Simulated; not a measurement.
# B: candidate structures, part 2 of 4

Which of 2 starting structures gives the lowest energy for B? Each is relaxed alike.

DFT r2SCAN, scalar-relativistic, plane waves, PAW. The steps go on from the part before.

## 6. Quick check of gap, pressure and forces (candidate B)

input.yaml reads:

```yaml
crystal:
  lattice:
    - [2.7091719657, 0.0, 0.0]
    - [-1.3545859829, 2.3462117456, 0.0]
    - [0.0, 0.0, 4.4701337435]
  atoms:
    - { symbol: B, position: [0.3333333333, 0.6666666667, 0.4375] }
    - { symbol: B, position: [0.6666666667, 0.3333333333, 0.9375] }
    - { symbol: B, position: [0.6666666667, 0.3333333333, 0.5625] }
    - { symbol: B, position: [0.3333333333, 0.6666666667, 0.0625] }
basis:
  ecutwfc: 500
kpoints:
  mp_grid: { grid: [9, 9, 4] }
hamiltonian:
  xc: r2scan
scf:
  occupations: { method: gaussian, width: 0.1 }
  lower_state_search: "off"
output:
  forces: true
  stress: true
  eigenvalues: true
```

The program printed, cut to the lines that bear on the results:

```text
Warning: RAYON_NUM_THREADS=1 ignored (pool sized by the plan → 1); use --threads N
[...]
Pseudopotentials: kind: paw
Pseudopotential: B, paw, valence charge 3, recommended cutoff 500 eV (meta_gga), B.paw
Functional definition: r2SCAN
[...]
Crystal: 4 atoms, lattice volume = 28.413 Å³
Basis set: ecut = 500 eV, 701 PW (Γ), exchange–correlation on 80×80×144 points (64 copies of the dense FFT grid, shifted against one another)
[...]
  atom   3  B      0.00000000    -0.00000000    -0.21980537
  atom   4  B     -0.00000000     0.00000000    -0.21980537
[...]
--- Stress (GPa, compression-positive) ---
       46.219394       0.000000       0.000000
        0.000000      46.219394       0.000000
        0.000000       0.000000      30.298179
  P = ⅓ Tr σ = 40.9123 GPa (409.123 kbar)
--- Band table (eV; the first three rows and the last of 36) ---
  k-point 0: bands = ["-6.7540", "-0.9738", "-0.2041", "10.1758", "10.1758", "13.0126", "13.5683", "13.5683", "17.1684", "17.1684"]
[...]
```

Wall time 1.1 s (1 thread of an x86-64 CPU, shared host); peak memory 0.49 GiB.

Read-out: pressure 40.9 GPa, largest force 0.22 eV/Å, gap on this mesh none (metal). With stress or forces this large, a rough relaxation on a coarse mesh goes ahead of the careful one.

(Part 2 of 4 ends here.)
